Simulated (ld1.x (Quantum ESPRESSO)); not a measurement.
# Pseudopotential generation for I: TM, PBE, part 2 of 2

Aim: build the potential from the settings below, then test how well it stands in for the atom: other configurations, scattering, ghost states and the plane-wave cutoff that it needs.

ld1.x (Quantum ESPRESSO) 7.5; PBE, scalar-relativistic. Step numbers count through all parts.

## Step 3: Testing the new file in other configurations

I.test.in

```
 &input
   title='I', zed=53., rel=1, dft='PBE', iswitch=2,
   config='[Kr] 4d10 5s2 5p5'
 /
 &test
   file_pseudo='I.UPF', nconf=8,
   configts(1)='4d10 5s2 5p5',
   configts(2)='4d10 5s2 5p4',
   configts(3)='4d10 5s2 5p3',
   configts(4)='4d10 5s2 5p2',
   configts(5)='4d10 5s1 5p5',
   configts(6)='4d9 5s2 5p6',
   configts(7)='4d10 5s2 5p5.3',
   configts(8)='4d10 5s2 5p4.5'
 /
```

The run is started by

```bash
$ ld1.x < I.test.in > I.test.out
```

I.test.out, the pseudopotential blocks:

```text
     ---------------------- Testing the pseudopotential ----------------------

     I
     scalar relativistic calculation

     atomic number is 53.00   valence charge is 17.00
     dft =PBE   lsd =0 sic =0 latt =0  beta=0.20 tr2=1.0E-14
     mesh =1247 r(mesh) =  99.95380 xmin = -7.00 dx = 0.01250

     n l     nl             e AE (Ry)        e PS (Ry)    De AE-PS (Ry)
     3 2     4D   1(10.00)       -3.69545       -3.69550        0.00005
     1 0     5S   1( 2.00)       -1.27940       -1.27941        0.00000
     2 1     5P   1( 5.00)       -0.52079       -0.52079       -0.00001

     eps = 7.9E-15  iter = 15

     Etot =  -14232.800439 Ry,   -7116.400219 Ha, -193647.115053 eV
     Etotps =  -251.801592 Ry,    -125.900796 Ha,   -3425.935184 eV

     Ekin =     143.391178 Ry,      71.695589 Ha,    1950.936362 eV
     Encl =    -341.868526 Ry,    -170.934263 Ha,   -4651.358255 eV
     Ehrt =     183.816809 Ry,      91.908405 Ha,    2500.955096 eV
     Ecxc =     -60.303474 Ry,     -30.151737 Ha,    -820.470566 eV
     (Ecc =     -29.788695 Ry,     -14.894347 Ha,    -405.295836 eV)
     Epseu=    -176.837578 Ry,     -88.418789 Ha,   -2405.997821 eV

     ---------------------- End of pseudopotential test ----------------------

     ---------------------- Testing the pseudopotential ----------------------

     I
     scalar relativistic calculation

     atomic number is 53.00   valence charge is 17.00
     dft =PBE   lsd =0 sic =0 latt =0  beta=0.20 tr2=1.0E-14
     mesh =1247 r(mesh) =  99.95380 xmin = -7.00 dx = 0.01250

     n l     nl             e AE (Ry)        e PS (Ry)    De AE-PS (Ry)
     3 2     4D   1(10.00)       -4.39627       -4.39164       -0.00463
     1 0     5S   1( 2.00)       -1.92933       -1.92867       -0.00066
     2 1     5P   1( 4.00)       -1.12812       -1.12774       -0.00038

     eps = 5.1E-15  iter = 11

     Etot =  -14231.982320 Ry,   -7115.991160 Ha, -193635.983973 eV
     Etotps =  -250.983416 Ry,    -125.491708 Ha,   -3414.803337 eV
     dEtot_ae =       0.818119 Ry
     dEtot_ps =       0.818176 Ry,   Delta E=      -0.000056 Ry

     Ekin =     143.085953 Ry,      71.542977 Ha,    1946.783573 eV
     Encl =    -329.987843 Ry,    -164.993922 Ha,   -4489.713332 eV
     Ehrt =     172.652006 Ry,      86.326003 Ha,    2349.050214 eV
     Ecxc =     -59.734729 Ry,     -29.867364 Ha,    -812.732391 eV
     (Ecc =     -29.788695 Ry,     -14.894347 Ha,    -405.295836 eV)
     Epseu=    -176.998803 Ry,     -88.499402 Ha,   -2408.191401 eV

     ---------------------- End of pseudopotential test ----------------------

     ---------------------- Testing the pseudopotential ----------------------

     I
     scalar relativistic calculation

     atomic number is 53.00   valence charge is 17.00
     dft =PBE   lsd =0 sic =0 latt =0  beta=0.20 tr2=1.0E-14
     mesh =1247 r(mesh) =  99.95380 xmin = -7.00 dx = 0.01250

     n l     nl             e AE (Ry)        e PS (Ry)    De AE-PS (Ry)
     3 2     4D   1(10.00)       -5.18798       -5.17653       -0.01145  !
     1 0     5S   1( 2.00)       -2.64620       -2.64460       -0.00159
     2 1     5P   1( 3.00)       -1.79929       -1.79832       -0.00098

     eps = 1.2E-15  iter = 11

     Etot =  -14230.523651 Ry,   -7115.261826 Ha, -193616.137782 eV
     Etotps =  -249.525020 Ry,    -124.762510 Ha,   -3394.960852 eV
     dEtot_ae =       2.276787 Ry
     dEtot_ps =       2.276571 Ry,   Delta E=       0.000216 Ry

     Ekin =     142.650167 Ry,      71.325084 Ha,    1940.854400 eV
     Encl =    -316.609605 Ry,    -158.304803 Ha,   -4307.693128 eV
     Ehrt =     160.825256 Ry,      80.412628 Ha,    2188.139073 eV
     Ecxc =     -59.092994 Ry,     -29.546497 Ha,    -804.001145 eV
     (Ecc =     -29.788695 Ry,     -14.894347 Ha,    -405.295836 eV)
     Epseu=    -177.297844 Ry,     -88.648922 Ha,   -2412.260053 eV

     ---------------------- End of pseudopotential test ----------------------

     ---------------------- Testing the pseudopotential ----------------------

     I
     scalar relativistic calculation

     atomic number is 53.00   valence charge is 17.00
     dft =PBE   lsd =0 sic =0 latt =0  beta=0.20 tr2=1.0E-14
     mesh =1247 r(mesh) =  99.95380 xmin = -7.00 dx = 0.01250

     n l     nl             e AE (Ry)        e PS (Ry)    De AE-PS (Ry)
     3 2     4D   1(10.00)       -6.05451       -6.03453       -0.01997  !
     1 0     5S   1( 2.00)       -3.41498       -3.41245       -0.00254
     2 1     5P   1( 2.00)       -2.52054       -2.51896       -0.00159

     eps = 6.0E-15  iter = 11

     Etot =  -14228.368071 Ry,   -7114.184035 Ha, -193586.809613 eV
     Etotps =  -247.370135 Ry,    -123.685068 Ha,   -3365.642147 eV
     dEtot_ae =       4.432368 Ry
     dEtot_ps =       4.431456 Ry,   Delta E=       0.000912 Ry

     Ekin =     142.104210 Ry,      71.052105 Ha,    1933.426269 eV
     Encl =    -302.014918 Ry,    -151.007459 Ha,   -4109.122290 eV
     Ehrt =     148.692971 Ry,      74.346486 Ha,    2023.070933 eV
     Ecxc =     -58.404019 Ry,     -29.202010 Ha,    -794.627164 eV
     (Ecc =     -29.788695 Ry,     -14.894347 Ha,    -405.295836 eV)
     Epseu=    -177.748379 Ry,     -88.874189 Ha,   -2418.389895 eV

     ---------------------- End of pseudopotential test ----------------------

     ---------------------- Testing the pseudopotential ----------------------

     I
     scalar relativistic calculation

     atomic number is 53.00   valence charge is 17.00
     dft =PBE   lsd =0 sic =0 latt =0  beta=0.20 tr2=1.0E-14
     mesh =1247 r(mesh) =  99.95380 xmin = -7.00 dx = 0.01250

     n l     nl             e AE (Ry)        e PS (Ry)    De AE-PS (Ry)
     3 2     4D   1(10.00)       -4.49403       -4.49177       -0.00226
     1 0     5S   1( 1.00)       -1.98438       -1.98364       -0.00073
     2 1     5P   1( 5.00)       -1.17158       -1.17090       -0.00068

     eps = 5.3E-15  iter = 13

     Etot =  -14231.175313 Ry,   -7115.587657 Ha, -193625.004094 eV
     Etotps =  -250.176534 Ry,    -125.088267 Ha,   -3403.825142 eV
     dEtot_ae =       1.625126 Ry
     dEtot_ps =       1.625058 Ry,   Delta E=       0.000067 Ry

     Ekin =     143.810481 Ry,      71.905240 Ha,    1956.641271 eV
     Encl =    -328.440273 Ry,    -164.220136 Ha,   -4468.657562 eV
     Ehrt =     171.342184 Ry,      85.671092 Ha,    2331.229178 eV
     Ecxc =     -59.613147 Ry,     -29.806574 Ha,    -811.078186 eV
     (Ecc =     -29.788695 Ry,     -14.894347 Ha,    -405.295836 eV)
     Epseu=    -177.275779 Ry,     -88.637889 Ha,   -2411.959843 eV

     ---------------------- End of pseudopotential test ----------------------

     ---------------------- Testing the pseudopotential ----------------------

     I
     scalar relativistic calculation

     atomic number is 53.00   valence charge is 17.00
     dft =PBE   lsd =0 sic =0 latt =0  beta=0.20 tr2=1.0E-14
     mesh =1247 r(mesh) =  99.95380 xmin = -7.00 dx = 0.01250

     n l     nl             e AE (Ry)        e PS (Ry)    De AE-PS (Ry)
     3 2     4D   1( 9.00)       -4.16832       -4.22916        0.06084  !
     1 0     5S   1( 2.00)       -1.41343       -1.41309       -0.00034
     2 1     5P   1( 6.00)       -0.59878       -0.59490       -0.00388

     eps = 5.2E-15  iter = 13

     Etot =  -14229.429642 Ry,   -7114.714821 Ha, -193601.253019 eV
     Etotps =  -248.396922 Ry,    -124.198461 Ha,   -3379.612290 eV
     dEtot_ae =       3.370797 Ry
     dEtot_ps =       3.404670 Ry,   Delta E=      -0.033873 Ry

     Ekin =     134.560434 Ry,      67.280217 Ha,    1830.787967 eV
     Encl =    -338.876688 Ry,    -169.438344 Ha,   -4610.652221 eV
     Ehrt =     178.011997 Ry,      89.005999 Ha,    2421.976608 eV
     Ecxc =     -59.216784 Ry,     -29.608392 Ha,    -805.685395 eV
     (Ecc =     -29.788695 Ry,     -14.894347 Ha,    -405.295836 eV)
     Epseu=    -162.875881 Ry,     -81.437940 Ha,   -2216.039250 eV

     ---------------------- End of pseudopotential test ----------------------

     ---------------------- Testing the pseudopotential ----------------------

     I
     scalar relativistic calculation

     atomic number is 53.00   valence charge is 17.00
     dft =PBE   lsd =0 sic =0 latt =0  beta=0.20 tr2=1.0E-14
     mesh =1247 r(mesh) =  99.95380 xmin = -7.00 dx = 0.01250

     n l     nl             e AE (Ry)        e PS (Ry)    De AE-PS (Ry)
     3 2     4D   1(10.00)       -3.50690       -3.50790        0.00100
     1 0     5S   1( 2.00)       -1.10122       -1.10135        0.00013
     2 1     5P   1( 5.30)       -0.35438       -0.35443        0.00005

     eps = 5.4E-15  iter = 15

     Etot =  -14232.931472 Ry,   -7116.465736 Ha, -193648.897846 eV
     Etotps =  -251.932665 Ry,    -125.966332 Ha,   -3427.718523 eV
     dEtot_ae =      -0.131033 Ry
     dEtot_ps =      -0.131073 Ry,   Delta E=       0.000040 Ry

     Ekin =     143.453499 Ry,      71.726750 Ha,    1951.784290 eV
     Encl =    -345.071353 Ry,    -172.535677 Ha,   -4694.934939 eV
     Ehrt =     186.952873 Ry,      93.476436 Ha,    2543.623416 eV
     Ecxc =     -60.454278 Ry,     -30.227139 Ha,    -822.522357 eV
     (Ecc =     -29.788695 Ry,     -14.894347 Ha,    -405.295836 eV)
     Epseu=    -176.813405 Ry,     -88.406703 Ha,   -2405.668932 eV

     ---------------------- End of pseudopotential test ----------------------

     ---------------------- Testing the pseudopotential ----------------------

     I
     scalar relativistic calculation

     atomic number is 53.00   valence charge is 17.00
     dft =PBE   lsd =0 sic =0 latt =0  beta=0.20 tr2=1.0E-14
     mesh =1247 r(mesh) =  99.95380 xmin = -7.00 dx = 0.01250

     n l     nl             e AE (Ry)        e PS (Ry)    De AE-PS (Ry)
     3 2     4D   1(10.00)       -4.03310       -4.03109       -0.00200
     1 0     5S   1( 2.00)       -1.59469       -1.59440       -0.00029
     2 1     5P   1( 4.50)       -0.81530       -0.81514       -0.00016

     eps = 7.2E-15  iter = 11

     Etot =  -14232.467336 Ry,   -7116.233668 Ha, -193642.582956 eV
     Etotps =  -251.468434 Ry,    -125.734217 Ha,   -3421.402349 eV
     dEtot_ae =       0.333103 Ry
     dEtot_ps =       0.333157 Ry,   Delta E=      -0.000054 Ry

     Ekin =     143.256352 Ry,      71.628176 Ha,    1949.101958 eV
     Encl =    -336.139899 Ry,    -168.069950 Ha,   -4573.416316 eV
     Ehrt =     178.347363 Ry,      89.173682 Ha,    2426.539495 eV
     Ecxc =     -60.030271 Ry,     -30.015135 Ha,    -816.753442 eV
     (Ecc =     -29.788695 Ry,     -14.894347 Ha,    -405.295836 eV)
     Epseu=    -176.901979 Ry,     -88.450990 Ha,   -2406.874045 eV

     ---------------------- End of pseudopotential test ----------------------
```

Excitation and ionisation energies from 4d10 5s2 5p5, with the error of the potential.

| valence configuration | charge | ΔE all-electron (eV) | error AE − PS (meV) |
| --- | --- | --- | --- |
| 4d10 5s2 5p4 | +1 | 11.131 | -0.8 |
| 4d10 5s2 5p3 | +2 | 30.977 | +2.9 |
| 4d10 5s2 5p2 | +3 | 60.305 | +12 |
| 4d10 5s1 5p5 | +1 | 22.111 | +0.9 |
| 4d9 5s2 5p6 | 0 | 45.862 | -461 |
| 4d10 5s2 5p5.3 | -0.3 | -1.783 | +0.5 |
| 4d10 5s2 5p4.5 | +0.5 | 4.532 | -0.7 |

## Step 4: Scattering by logarithmic derivatives

Taken from the files of the generation run. The phase is arctan(r·u′/u) with u = r·R, unwrapped, with energies in Ry. A pole is an energy at which the radial function vanishes at the test radius. The pseudo phase is shifted by a multiple of π to meet the all-electron one at the reference energy. Levels narrower than the energy grid can be missing from the poles. The last column is the largest difference on the grid between −1 and +1 Ry.

| channel | radius (bohr) | reference (Ry) | poles AE | poles PS | window around the reference with phases within 0.05 rad (Ry) | largest difference near zero (rad) |
| --- | --- | --- | --- | --- | --- | --- |
| s | 1.80 | -1.28 | 4.00 | 2.96 | below 2.9 | 0.020 |
| p | 1.80 | -0.52 | none | none | the whole range | 0.019 |
| d | 1.80 | -3.70 | -3.32 | -3.31 | below -0.2 | 0.094 |

Phases (rad) along the scan:

```csv
E (Ry),d AE,d PS,s AE,s PS
-6.00,1.291,1.297,1.265,1.257
-5.48,1.256,1.264,1.239,1.230
-4.96,1.193,1.204,1.206,1.198
-4.44,1.016,1.034,1.164,1.155
-3.92,-0.499,-0.481,1.106,1.097
-3.40,-1.536,-1.533,1.025,1.015
-2.88,-1.682,-1.674,0.900,0.890
-2.36,-1.746,-1.733,0.694,0.686
-1.84,-1.790,-1.772,0.339,0.335
-1.32,-1.828,-1.803,-0.192,-0.192
-0.80,-1.867,-1.833,-0.692,-0.696
-0.28,-1.910,-1.863,-1.008,-1.017
0.24,-1.962,-1.897,-1.191,-1.206
0.76,-2.030,-1.936,-1.305,-1.325
1.28,-2.124,-1.983,-1.382,-1.407
1.80,-2.265,-2.043,-1.437,-1.468
2.32,-2.490,-2.122,-1.480,-1.518
2.84,-2.858,-2.231,-1.513,-1.561
3.36,-3.360,-2.387,-1.541,-1.602
3.88,-3.809,-2.617,-1.565,-1.646
4.40,-4.101,-2.946,-1.587,-1.698
4.92,-4.279,-3.342,-1.607,-1.770
```

## Step 5: Cutoff and ghost test in a Bessel basis

This step uses the generator's waves and projectors in a separate script. Basis: spherical Bessel functions vanishing at 20 bohr, q² up to the cutoff; potential fixed at the reference.

All-electron valence levels (Ry): 5p -0.5208, 4d -3.6955, 5s -1.2794. The lowest levels of each channel (Ry) by cutoff; the last column sums, over occupied levels, occupation times the distance from the level at 400 Ry. A positive value at high cutoff is not a bound level.

```csv
cutoff (Ry),p #1,d #1,s #1,f #1,Σ f·Δε (mRy)
8,-0.4927,0.0054,-1.2020,0.1154,37304.4
18,-0.4991,-0.2198,-1.2417,0.1154,34940.2
30,-0.5137,-1.0628,-1.2688,0.1154,26384.0
50,-0.5197,-3.0806,-1.2755,0.1154,6162.4
70,-0.5205,-3.5765,-1.2786,0.1154,1193.1
110,-0.5207,-3.6933,-1.2792,0.1154,22.4
120,-0.5208,-3.6948,-1.2793,0.1154,7.4
160,-0.5208,-3.6952,-1.2793,0.1154,2.8
200,-0.5208,-3.6954,-1.2794,0.1154,0.8
260,-0.5208,-3.6955,-1.2794,0.1154,0.0
400,-0.5208,-3.6955,-1.2794,0.1154,0.0
```

The sum stays within 10 mRy from 120 Ry and within 1 mRy from 200 Ry. The sum leaves out empty levels, which can need more. Ghost test: no level below the all-electron spectrum of its channel (p, d, s, f tested).

## Step 6: Summary of results

This closing draws on all 2 parts.

| quantity | value |
| --- | --- |
| cutoffs for 10 and 1 mRy, occupied levels | 120 Ry and 200 Ry |
| bound ghosts | none found |
| largest test error (AE − PS) | -461 meV, for 4d9 5s2 5p6 |
| largest phase difference near zero energy, channels read | 0.094 rad |

The worst unpolarised test, 4d9 5s2 5p6, is off by 461 meV on 45.9 eV; by total energies transferability rates as poor. That test lies far up in energy; among those under 40 eV, nearer to bonding, the largest error is 2.9 meV. The potential is hard: the looser tolerance needs 120 Ry. The slowest occupied level is 4d: taken alone it needs 120 Ry to come within 1 mRy, against 70 Ry for 5s. It is free of bound ghosts as far as tested. Of the channels read, d scatters worst near zero energy, by up to 0.09 rad. All of this concerns the isolated atom, not yet a solid.

The run behind this needed 2.6 s of wall time on one thread of AMD EPYC 9R14. The machine was shared with other jobs.
